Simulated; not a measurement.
# CH4AlFS: the cost of one run

Method: UKS BHLYP/STO-3G.

## (1) The starting structure

Bond lengths: F1–Al2 1.648 Å, Al2–C3 1.994 Å, Al2–S4 2.446 Å, C3–S4 1.893 Å, Al2–H5 1.510 Å, C3–H6 1.090 Å, C3–H7 1.094 Å, S4–H8 1.338 Å. Angles (14 of 15 angles, heavy atoms first): F1–Al2–C3 122.0°, F1–Al2–S4 108.6°, C3–Al2–S4 49.2°, Al2–C3–S4 77.9°, Al2–S4–C3 52.9°, F1–Al2–H5 119.5°, C3–Al2–H5 118.5°, S4–Al2–H5 109.9°, Al2–C3–H6 136.2°, Al2–C3–H7 113.7°, S4–C3–H6 107.1°, S4–C3–H7 103.0°, Al2–S4–H8 84.3°, C3–S4–H8 95.8°.

As a file:

```xyz
8

F    -1.9196    1.3265   -0.1761
Al   -0.3116    1.0418   -0.3988
C     0.6946   -0.2689    0.7182
S     0.0242   -1.3656   -0.6719
H     0.4346    1.7906   -1.4771
H     0.5231   -0.7981    1.6559
H     1.7724   -0.2678    0.5332
H    -1.2177   -1.4585   -0.1834
```

## (2) Relaxing the start

input.yaml reads:

```yaml
crystal:
  periodic: [false, false, false]
  atoms:
    - { symbol: F, position_ang: [-1.91963, 1.32648, -0.17613] }
    - { symbol: Al, position_ang: [-0.31162, 1.04177, -0.39876] }
    - { symbol: C, position_ang: [0.6946, -0.26886, 0.71822] }
    - { symbol: S, position_ang: [0.02423, -1.3656, -0.67191] }
    - { symbol: H, position_ang: [0.43461, 1.79063, -1.4771] }
    - { symbol: H, position_ang: [0.52312, -0.79813, 1.6559] }
    - { symbol: H, position_ang: [1.7724, -0.26776, 0.53322] }
    - { symbol: H, position_ang: [-1.2177, -1.45853, -0.18344] }
magnetization:
  spin_polarized: true
basis:
  gaussian: { orbitals: STO-3G }
hamiltonian:
  xc: { name: BHLYP }
relax:
  f_tol: 0.02
  max_steps: 40
```

Started as:

```bash
dft run input.yaml --threads 1 --pin off --max-ram 2048MiB --backend cpu --events-out ev --progress --plain --runs-dir out
```

**Question.** How long does this run take on 1 thread of Intel Xeon at 2.70GHz, shared host, and how much memory does it need?

About 23 s, with a peak of 0.17 GiB.
